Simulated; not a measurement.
# Hg2Sb: structure types compared, part 2 of 3

2 trial structures of Hg2Sb are relaxed, then compared.

DFT PBE, scalar-relativistic, plane waves, PAW. The steps go on from the part before.

### Step 4. The relaxation (candidate A)

The input, input.yaml:

```yaml
crystal:
  lattice:
    - [2.4000691732, 1.3856805832, 4.4883047091]
    - [-2.4000691732, 1.3856805832, 4.4883047091]
    - [0.0, -2.7713611665, 4.4883047091]
  atoms:
    - { symbol: Hg, position: [0.7645972831, 0.7645972831, 0.7645972831] }
    - { symbol: Hg, position: [0.2354027169, 0.2354027169, 0.2354027169] }
    - { symbol: Sb, position: [0.0, 0.0, 0.0] }
basis:
  ecutwfc: 420
kpoints:
  mp_grid: { grid: [12, 12, 12] }
hamiltonian:
  xc: pbe
scf:
  occupations: { method: gaussian, width: 0.1 }
output:
  forces: true
  stress: true
  eigenvalues: true
relax:
  adjacent_minimum: "off"
  f_tol: 0.01
  max_steps: 80
  cell: { stress_tol: 0.05 }
```

On the command line:

```
$ dft run input.yaml --threads 1 --pin off --max-ram 2560MiB --backend cpu --events-out ev --progress --plain --runs-dir out
```

Log:

```text
Warning: RAYON_NUM_THREADS=1 ignored (pool sized by the plan → 1); use --threads N
Engine: dft, x86_64-unknown-linux-gnu
Pseudopotentials: kind: paw
Pseudopotential: Hg, paw, valence charge 20, recommended cutoff 420 eV (normal), Hg.paw
Pseudopotential: Sb, paw, valence charge 15, recommended cutoff 420 eV (normal), Sb.paw
Functional definition: PBE
  parameter kappa = 0.804
  parameter beta = 0.06672455060314922
  exchange = pbe_x(kappa = kappa, mu = beta*pi^2/3)
  correlation = pbe_c(beta = beta)
Crystal: 3 atoms, lattice volume = 89.561 Å³
Basis set: ecut = 420 eV, 1725 PW (Γ), exchange–correlation on 72×72×72 points (8 copies of the dense FFT grid, shifted against one another)
Bands: 33, of which v1, the nominal top of the filled ones, is band 28 counted from 1 (27 counted from 0)
Symmetry: 12 space group operations
Space group: R-3m (ITA 166), of the structure as read, at distance tolerance 4.5e-5 Å
k-points: 189 of 1728
Non-local potential: Hg, projectors of the file, l = 0: 3, l = 1: 2, l = 2: 2, l = 3: 1
Non-local potential: Sb, projectors of the file, l = 0: 2, l = 1: 2, l = 2: 2, l = 3: 2
PAW form: soft (Blöchl's): semilocal exchange-correlation on the pseudo side does not see the compensation charge
PAW one-centre angular grid: Hg, 590 points (default); XC on 64 Gauss nodes
PAW one-centre angular grid: Sb, 590 points (default); XC on 64 Gauss nodes
Initial density: superposition of atomic densities (neutral atoms: chi_scale 0, normalization atom), corrected by the library's trained network
Initial wavefunctions: pseudopotential atomic-orbital guess
Functional: x = pbe(κ = 0.804, μ = 0.2195149727645171), c = pbe(β = 0.06672455060314922)
SCF iter   1: F=—  HF=-34111.011015 eV  |F-HF|=—  |Δ(HF+E_count)|=         —  Δρ=1.16e-3  dr2=1.83e-3  ethr=1.77e-3  ⟨swp⟩=6.4  Hψ=24682  notcnv=0
preconditioner: auto → LDOS  [metal: Δε(μ)=0.007 eV  Ē_g=9.829 eV  σ=0.100 eV  W_gap=0.04  n_scr=20 (ndim 8)  ℏωp=21.1 eV  f_vac=0.104  D(μ)=1.71/eV (n_scr^D=14)  β→1.0]
SCF iter   2: F=—  HF=-34111.011312 eV  |F-HF|=—  |Δ(HF+E_count)|=   2.97e-4  Δρ=5.74e-4  dr2=2.95e-4  ethr=3.32e-6  ⟨swp⟩=3.3  Hψ=16034  notcnv=0  defer=7
SCF iter   3: F=—  HF=-34111.011338 eV  |F-HF|=—  |Δ(HF+E_count)|=   2.63e-5  Δρ=3.77e-4  dr2=1.78e-4  ethr=5.36e-7  ⟨swp⟩=2.0  Hψ=10873  notcnv=0  defer=7
SCF iter   4: F=—  HF=-34111.011281 eV  |F-HF|=—  |Δ(HF+E_count)|=   5.69e-5  Δρ=6.03e-5  dr2=3.25e-6  ethr=3.23e-7  ⟨swp⟩=2.4  Hψ=9687  notcnv=0  defer=7
SCF iter   5: F=—  HF=-34111.011279 eV  |F-HF|=—  |Δ(HF+E_count)|=   2.20e-6  Δρ=1.69e-5  dr2=1.74e-7  ethr=5.91e-9  ⟨swp⟩=2.0  Hψ=10403  notcnv=0  defer=7
SCF iter   6: F=-34111.011279 eV  HF=-34111.011279 eV  |F-HF|=2.03e-9  |Δ(HF+E_count)|=   1.07e-7  Δρ=3.16e-6  dr2=1.19e-8  ethr=1.82e-10  ⟨swp⟩=8.5  Hψ=26396  notcnv=0
SCF 1 converged in 6 iterations: F = -34111.011279 eV  dr2 = 1.19e-8
relax step   1: F+E_penalty+E_count = -34111.01127891 eV  Δ(F+E_penalty+E_count) = +0.000e0 eV  max|allowed force component| = 3.036e-2 eV/Å  Δτ_max = 0.0000 Å  P = -0.151 GPa  Ω = 89.561 Å³  (6 SCF iters, dr2 threshold 1.00e-7 eV, accepted)
Crystal: 3 atoms, lattice volume = 89.157 Å³
Initial density: handed on by an earlier stage of this run
Initial wavefunctions: those handed on with the density
iter 1 solved again at ethr=1.89e-7 eV; its pass at ethr=3.10e-3 eV (dr2=1.04e-4 eV) is discarded
SCF iter   1: F=—  HF=-34111.011963 eV  |F-HF|=—  |Δ(HF+E_count)|=         —  Δρ=2.52e-4  dr2=5.08e-5  ethr=1.89e-7  ⟨swp⟩=3.0  Hψ=32416  notcnv=0
preconditioner: auto → LDOS  [metal: Δε(μ)=0.001 eV  Ē_g=9.838 eV  σ=0.100 eV  W_gap=0.01  n_scr=20 (ndim 8)  ℏωp=21.2 eV  f_vac=0.102  D(μ)=1.70/eV (n_scr^D=14)  β→1.0]
SCF iter   2: F=—  HF=-34111.011957 eV  |F-HF|=—  |Δ(HF+E_count)|=   5.83e-6  Δρ=1.50e-4  dr2=1.95e-5  ethr=9.23e-8  ⟨swp⟩=2.4  Hψ=10693  notcnv=0
SCF iter   3: F=—  HF=-34111.011951 eV  |F-HF|=—  |Δ(HF+E_count)|=   5.44e-6  Δρ=4.20e-5  dr2=2.03e-6  ethr=3.55e-8  ⟨swp⟩=2.0  Hψ=11063  notcnv=0
SCF iter   4: F=-34111.011951 eV  HF=-34111.011951 eV  |F-HF|=8.11e-8  |Δ(HF+E_count)|=   5.31e-7  Δρ=9.01e-6  dr2=1.06e-7  ethr=2.38e-10  ⟨swp⟩=4.2  Hψ=25633  notcnv=0
SCF 2 converged in 4 iterations: F = -34111.011951 eV  dr2 = 1.06e-7
relax step   2: F+E_penalty+E_count = -34111.01195071 eV  Δ(F+E_penalty+E_count) = -6.718e-4 eV  max|allowed force component| = 9.268e-3 eV/Å  Δτ_max = 0.0061 Å  P = +0.023 GPa  Ω = 89.157 Å³  energy of the carried Pulay correction = +9.813e-5 eV  (4 SCF iters, dr2 threshold 1.31e-7 eV, accepted)
Crystal: 3 atoms, lattice volume = 89.169 Å³
Basis set: ecut = 420 eV, 1719 PW (Γ), exchange–correlation on 72×72×72 points (8 copies of the dense FFT grid, shifted against one another)
iter 1 solved again at ethr=6.45e-8 eV; its pass at ethr=3.10e-3 eV (dr2=3.55e-5 eV) is discarded
SCF iter   1: F=—  HF=-34111.012054 eV  |F-HF|=—  |Δ(HF+E_count)|=         —  Δρ=8.13e-5  dr2=2.42e-6  ethr=6.45e-8  ⟨swp⟩=3.0  Hψ=31668  notcnv=0
preconditioner: auto → LDOS  [metal: Δε(μ)=0.010 eV  Ē_g=9.844 eV  σ=0.100 eV  W_gap=0.06  n_scr=20 (ndim 8)  ℏωp=21.2 eV  f_vac=0.102  D(μ)=1.70/eV (n_scr^D=14)  β→1.0]
SCF iter   2: F=—  HF=-34111.012054 eV  |F-HF|=—  |Δ(HF+E_count)|=   1.65e-7  Δρ=1.75e-5  dr2=3.36e-7  ethr=4.41e-9  ⟨swp⟩=2.0  Hψ=8984  notcnv=0
SCF iter   3: F=—  HF=-34111.012054 eV  |F-HF|=—  |Δ(HF+E_count)|=   2.09e-8  Δρ=1.22e-5  dr2=2.03e-7  ethr=6.11e-10  ⟨swp⟩=2.0  Hψ=11070  notcnv=0
SCF iter   4: F=-34111.012054 eV  HF=-34111.012054 eV  |F-HF|=1.16e-10  |Δ(HF+E_count)|=   5.67e-8  Δρ=1.83e-6  dr2=3.11e-9  ethr=5.81e-11  ⟨swp⟩=3.9  Hψ=24678  notcnv=0
SCF 3 converged in 4 iterations: F = -34111.012054 eV  dr2 = 3.11e-9
relax step   3: F+E_penalty+E_count = -34111.01205425 eV  Δ(F+E_penalty+E_count) = -1.035e-4 eV  max|allowed force component| = 4.488e-4 eV/Å  Δτ_max = 0.0023 Å  P = +0.017 GPa  Ω = 89.169 Å³  energy of the carried Pulay correction = +9.528e-5 eV  (4 SCF iters, dr2 threshold 3.20e-8 eV, accepted)
Crystal: 3 atoms, lattice volume = 89.241 Å³
iter 1 solved again at ethr=5.88e-8 eV; its pass at ethr=3.10e-3 eV (dr2=3.23e-5 eV) is discarded
SCF iter   1: F=—  HF=-34111.012060 eV  |F-HF|=—  |Δ(HF+E_count)|=         —  Δρ=9.14e-5  dr2=7.06e-6  ethr=5.88e-8  ⟨swp⟩=3.0  Hψ=31703  notcnv=0
preconditioner: auto → LDOS  [metal: Δε(μ)=0.008 eV  Ē_g=9.837 eV  σ=0.100 eV  W_gap=0.05  n_scr=20 (ndim 8)  ℏωp=21.2 eV  f_vac=0.103  D(μ)=1.71/eV (n_scr^D=14)  β→1.0]
SCF iter   2: F=—  HF=-34111.012068 eV  |F-HF|=—  |Δ(HF+E_count)|=   7.61e-6  Δρ=5.71e-5  dr2=4.98e-6  ethr=1.28e-8  ⟨swp⟩=2.0  Hψ=11071  notcnv=0
SCF iter   3: F=—  HF=-34111.012062 eV  |F-HF|=—  |Δ(HF+E_count)|=   6.08e-6  Δρ=1.26e-5  dr2=1.78e-7  ethr=9.05e-9  ⟨swp⟩=2.0  Hψ=8870  notcnv=0
SCF iter   4: F=-34111.012061 eV  HF=-34111.012061 eV  |F-HF|=1.18e-9  |Δ(HF+E_count)|=   1.32e-8  Δρ=2.06e-6  dr2=5.25e-9  ethr=1.15e-11  ⟨swp⟩=4.2  Hψ=28071  notcnv=0
SCF 4 converged in 4 iterations: F = -34111.012061 eV  dr2 = 5.25e-9
relax step   4: F+E_penalty+E_count = -34111.01206149 eV  Δ(F+E_penalty+E_count) = -7.243e-6 eV  max|allowed force component| = 1.908e-4 eV/Å  Δτ_max = 0.0019 Å  P = -0.026 GPa  Ω = 89.241 Å³  energy of the carried Pulay correction = +7.766e-5 eV  (4 SCF iters, dr2 threshold 6.34e-9 eV, accepted)
Initial wavefunctions: pseudopotential atomic-orbital guess (no wavefunctions were taken with the density)
iter 1 solved again at ethr=6.32e-8 eV; its pass at ethr=3.10e-3 eV (dr2=3.48e-5 eV) is discarded
SCF iter   1: F=—  HF=-34111.011981 eV  |F-HF|=—  |Δ(HF+E_count)|=         —  Δρ=1.17e-5  dr2=2.27e-8  ethr=6.32e-8  ⟨swp⟩=3.8  Hψ=40948  notcnv=0
preconditioner: auto → LDOS  [metal: Δε(μ)=0.008 eV  Ē_g=9.836 eV  σ=0.100 eV  W_gap=0.05  n_scr=20 (ndim 8)  ℏωp=21.2 eV  f_vac=0.102  D(μ)=1.71/eV (n_scr^D=14)  β→1.0]
SCF iter   2: F=—  HF=-34111.011980 eV  |F-HF|=—  |Δ(HF+E_count)|=   1.03e-6  Δρ=1.57e-6  dr2=1.56e-9  ethr=4.12e-11  ⟨swp⟩=2.8  Hψ=12485  notcnv=0
SCF iter   3: F=—  HF=-34111.011980 eV  |F-HF|=—  |Δ(HF+E_count)|=  2.98e-10  Δρ=5.29e-7  dr2=2.65e-10  ethr=2.83e-12  ⟨swp⟩=2.0  Hψ=11068  notcnv=0
SCF iter   4: F=—  HF=-34111.011980 eV  |F-HF|=—  |Δ(HF+E_count)|=  6.55e-11  Δρ=2.91e-7  dr2=6.47e-11  ethr=1.00e-12  ⟨swp⟩=3.0  Hψ=12283  notcnv=0
SCF iter   5: F=-34111.011980 eV  HF=-34111.011980 eV  |F-HF|=0.00e0  |Δ(HF+E_count)|=  7.28e-12  Δρ=1.26e-7  dr2=1.19e-11  ethr=1.00e-12  ⟨swp⟩=6.5  Hψ=28976  notcnv=0
SCF 5 converged in 5 iterations: F = -34111.011980 eV  dr2 = 1.19e-11
relax step   5: F+E_penalty+E_count = -34111.01197960 eV  Δ(F+E_penalty+E_count) = +8.189e-5 eV  max|allowed force component| = 1.850e-4 eV/Å  Δτ_max = 0.0000 Å  P = -0.026 GPa  Ω = 89.241 Å³  stress off target by 2.87e-2 GPa  SCF on the basis re-selected at this cell (its energy is not comparable with the rows above)  (5 SCF iters)
basis re-selected at this cell: Δ(F+E_penalty+E_count) = +8.189e-5 eV, ΔP = +0.000 GPa vs the last step (what re-selecting the basis moved, of the pressure what is left beyond the Pulay correction that the steps carried, after the strain that the cell walked since its last selection, with what the two solves' SCF thresholds leave and, on support functions, any second-order correction that the steps lacked; it is no measure of the basis error at this ecutwfc). This SCF's stress stands 2.87e-2 GPa from its target on what of the cell is left free (relax.cell.stress_tol is 5.00e-2 GPa) and its largest allowed force component is 1.85e-4 eV/Å (relax.f_tol is 1.00e-2 eV/Å): within both
SCF converged after 5 iterations
Free energy (F): -34111.011980 eV
Harris-Foulkes:  -34111.011980 eV  (|F-HF|=0.00e0)
Internal energy: -34111.003442 eV  (E = F + TS)
E sigma→0 (E₀):  -34111.007711 eV
Entropy (-TS):   -0.008538 eV (-2.846 meV/atom)
Fermi energy:    10.545304 eV
--- Per-component energies (eV) ---
  E_band       = -1099.523946
  E_kinetic    = 1413.868198
  E_local      = -7674.382896  (includes V_loc(G=0)·N_el)
  E_nonlocal   = 506.339472
  E_hartree    = 3326.587981
  E_xc         = -578.905450
  E_vxc        = -620.218394  (∫ρ·V_xc dr)
  E_paw        = -24464.397952  (= ΣΔE_a)
  E_vpaw       = -1378.308481  (= ΣTr[D̂ρ^β])
  E_aug_tail   = 0.001856  (compensation charges beyond the density's cutoff)
  E_ewald      = -6640.114651
  E_smearing   = -0.008538  (= −TS)
  E_closure    = -0.000000  (closes the sum)
  Σ components = -34111.011980   (vs F -34111.011980, Δ=0.00e0)
--- Forces (eV/Å), atoms counted from 1 ---
  atom   1  Hg     0.00000000    -0.00000000     0.00018496
  atom   2  Hg     0.00000000     0.00000000    -0.00018496
  atom   3  Sb    -0.00000000     0.00000000     0.00000000
  max |Σ_I F_I| component: 2.31e-17 eV/Å
--- Stress (GPa, compression-positive) ---
       -0.028710       0.000000      -0.000000
        0.000000      -0.028710      -0.000000
       -0.000000      -0.000000      -0.020157
  P = ⅓ Tr σ = -0.0259 GPa (-0.259 kbar)
--- Band table (eV; the first three rows and the last of 189) ---
  k-point 0: bands = ["-104.2006", "-104.2003", "-52.6496", "-52.6478", "-52.6478", "-52.6442", "-52.6423", "-52.6423", "-18.4796", "-18.4708", "-18.4708", "-18.4464", "-18.4464", "0.0726", "3.2772", "3.3454", "3.3454", "3.4043", "3.4043", "4.1338", "4.1338", "4.1688", "4.4513", "4.4513", "8.0496", "9.3609", "10.9664", "10.9664", "11.4914", "12.2958", "13.1690", "13.1690", "17.2302"]
  k-point 1: bands = ["-104.2006", "-104.2003", "-52.6496", "-52.6478", "-52.6478", "-52.6442", "-52.6424", "-52.6423", "-18.4796", "-18.4708", "-18.4708", "-18.4464", "-18.4464", "0.1142", "3.2922", "3.3462", "3.3549", "3.4209", "3.4306", "4.1186", "4.1249", "4.1609", "4.4278", "4.4347", "7.9421", "9.3246", "10.6246", "10.8739", "11.1548", "12.6553", "13.2630", "13.8030", "16.9149"]
  k-point 2: bands = ["-104.2006", "-104.2003", "-52.6495", "-52.6479", "-52.6478", "-52.6441", "-52.6424", "-52.6424", "-18.4795", "-18.4709", "-18.4708", "-18.4464", "-18.4462", "0.2317", "3.3344", "3.3637", "3.3907", "3.4700", "3.4915", "4.0782", "4.0981", "4.1363", "4.3629", "4.3876", "7.6590", "8.8278", "10.3092", "10.6668", "11.0423", "13.2180", "13.4253", "14.7123", "16.5509"]
  k-point 188: bands = ["-104.2006", "-104.2003", "-52.6487", "-52.6473", "-52.6473", "-52.6452", "-52.6428", "-52.6428", "-18.4800", "-18.4708", "-18.4708", "-18.4464", "-18.4464", "0.7015", "3.6031", "3.6031", "3.7244", "3.7244", "3.8564", "3.8581", "3.8581", "3.9775", "4.1081", "4.1081", "4.3893", "9.3302", "10.2198", "10.2198", "13.9537", "14.4771", "14.4771", "15.7905", "17.1251"]
--- Relaxed structure (4 steps of the walk, 4 accepted, 1 SCFs on fresh bases) ---
  F+E_penalty+E_count = -34111.01197960 eV   max|allowed force component| = 1.850e-4 eV/Å   (the final SCF, on the basis selected at the relaxed cell)
  cell:  # Å, volume = 89.2413 Å³
    - [2.3913423749359652, 1.3806421638771098, 4.504969164739121]
    - [-2.3913423749359652, 1.3806421638771098, 4.504969164739121]
    - [-5.101159097558745e-35, -2.7612843278044057, 4.504969164723741]
  atoms:
    - { symbol: Hg, position: [0.7641153033047048, 0.7641153033047048, 0.7641153033047047] }
    - { symbol: Hg, position: [0.23588469669529535, 0.23588469669529535, 0.23588469669529535] }
    - { symbol: Sb, position: [-2.53015613769532e-31, -2.530334459404187e-31, 5.060353523620124e-31] }
```

Wall time 1.8 min (1 thread of AMD EPYC 7B13 (Zen 3), shared host); peak memory 0.72 GiB.

Relaxation path:

```csv
step,E - E(step 1) (eV/cell),largest force component (eV/Å),pressure (GPa),volume (Å³)
1,0.0000,0.0304,-0.15,89.56
2,-0.0007,0.0093,0.02,89.16
3,-0.0008,0.0004,0.02,89.17
4,-0.0008,0.0002,-0.03,89.24
5,-0.0007,0.0002,-0.03,89.24
```

Step 1 is the start. Step 5 repeats the geometry before it on a plane-wave basis chosen anew for that cell, so its energy need not be comparable with the rows above.

Lengths and angles in the start's conventional setting:

|  | before | after | change |
| --- | --- | --- | --- |
| a (Å) | 4.800 | 4.783 | -0.4 % |
| b (Å) | 4.800 | 4.783 | -0.4 % |
| c (Å) | 13.465 | 13.515 | +0.4 % |
| volume (Å³/atom) | 29.85 | 29.75 | -0.4 % |
| shortest distance (Å) | 3.069 | 3.059 | -0.3 % |
| space group (0.01 Å) | R-3m | R-3m | same |

The run keeps the 12 symmetry operations of the start, so it could not have lowered the symmetry.

### Step 5. Candidate B: anti-CaC2 type (I4/mmm, No. 139)

The structure is tetragonal, space group I4/mmm (No. 139). Conventional cell: a = 4.644 Å, b = 4.644 Å, c = 7.617 Å, α = 90.00°, β = 90.00°, γ = 90.00°. Hg (site symmetry 4mm) has 1 Hg at 1.42 Å as nearest neighbours. Sb (site symmetry 4/mmm) is surrounded by 10 Hg at 3.10 to 3.36 Å.

```
CELL_PARAMETERS angstrom
-2.32224 2.32224 3.80870
2.32224 -2.32224 3.80870
2.32224 2.32224 -3.80870
ATOMIC_POSITIONS crystal
Hg 0.59300 0.59300 0.00000
Hg 0.40700 0.40700 0.00000
Sb 0.00000 0.00000 0.00000
```

### Step 6. Probe: one point at the start (candidate B)

The input, input.yaml:

```yaml
crystal:
  lattice:
    - [-2.3222353463, 2.3222353463, 3.8087047583]
    - [2.3222353463, -2.3222353463, 3.8087047583]
    - [2.3222353463, 2.3222353463, -3.8087047583]
  atoms:
    - { symbol: Hg, position: [0.593, 0.593, 0.0] }
    - { symbol: Hg, position: [0.407, 0.407, 0.0] }
    - { symbol: Sb, position: [0.0, 0.0, 0.0] }
basis:
  ecutwfc: 420
kpoints:
  mp_grid: { grid: [6, 6, 6] }
hamiltonian:
  xc: pbe
scf:
  occupations: { method: gaussian, width: 0.1 }
  lower_state_search: "off"
output:
  forces: true
  stress: true
  eigenvalues: true
```

On the command line:

```
$ dft run input.yaml --threads 1 --pin off --max-ram 2560MiB --backend cpu --events-out ev --progress --plain --runs-dir out
```

Log, shortened:

```text
Warning: RAYON_NUM_THREADS=1 ignored (pool sized by the plan → 1); use --threads N
[...]
[... 4 set-up lines as earlier in the session ...]
[...]
Crystal: 3 atoms, lattice volume = 82.158 Å³
[...]
Fermi energy:    11.848230 eV
[...]
--- Forces (eV/Å), atoms counted from 1 ---
  atom   1  Hg    -0.00000000    -0.00000000   308.05094863
  atom   2  Hg     0.00000000     0.00000000  -308.05094863
  atom   3  Sb     0.00000000     0.00000000     0.00000000
[...]
--- Stress (GPa, compression-positive) ---
       -0.603390       0.000000      -0.000000
        0.000000      -0.603390       0.000000
        0.000000       0.000000     844.269059
  P = ⅓ Tr σ = 281.0208 GPa (2810.208 kbar)
--- Band table (eV; the first three rows and the last of 30) ---
[...]
```

It took 5.5 s on 1 thread of AMD EPYC 7B13 (Zen 3), shared host; peak memory 0.44 GiB.

Read-out: pressure 281.0 GPa, largest force 308.05 eV/Å, gap on this mesh none (metal). With stress or forces this large, a rough relaxation on a coarse mesh goes ahead of the careful one.

[end of part 2 of 3]
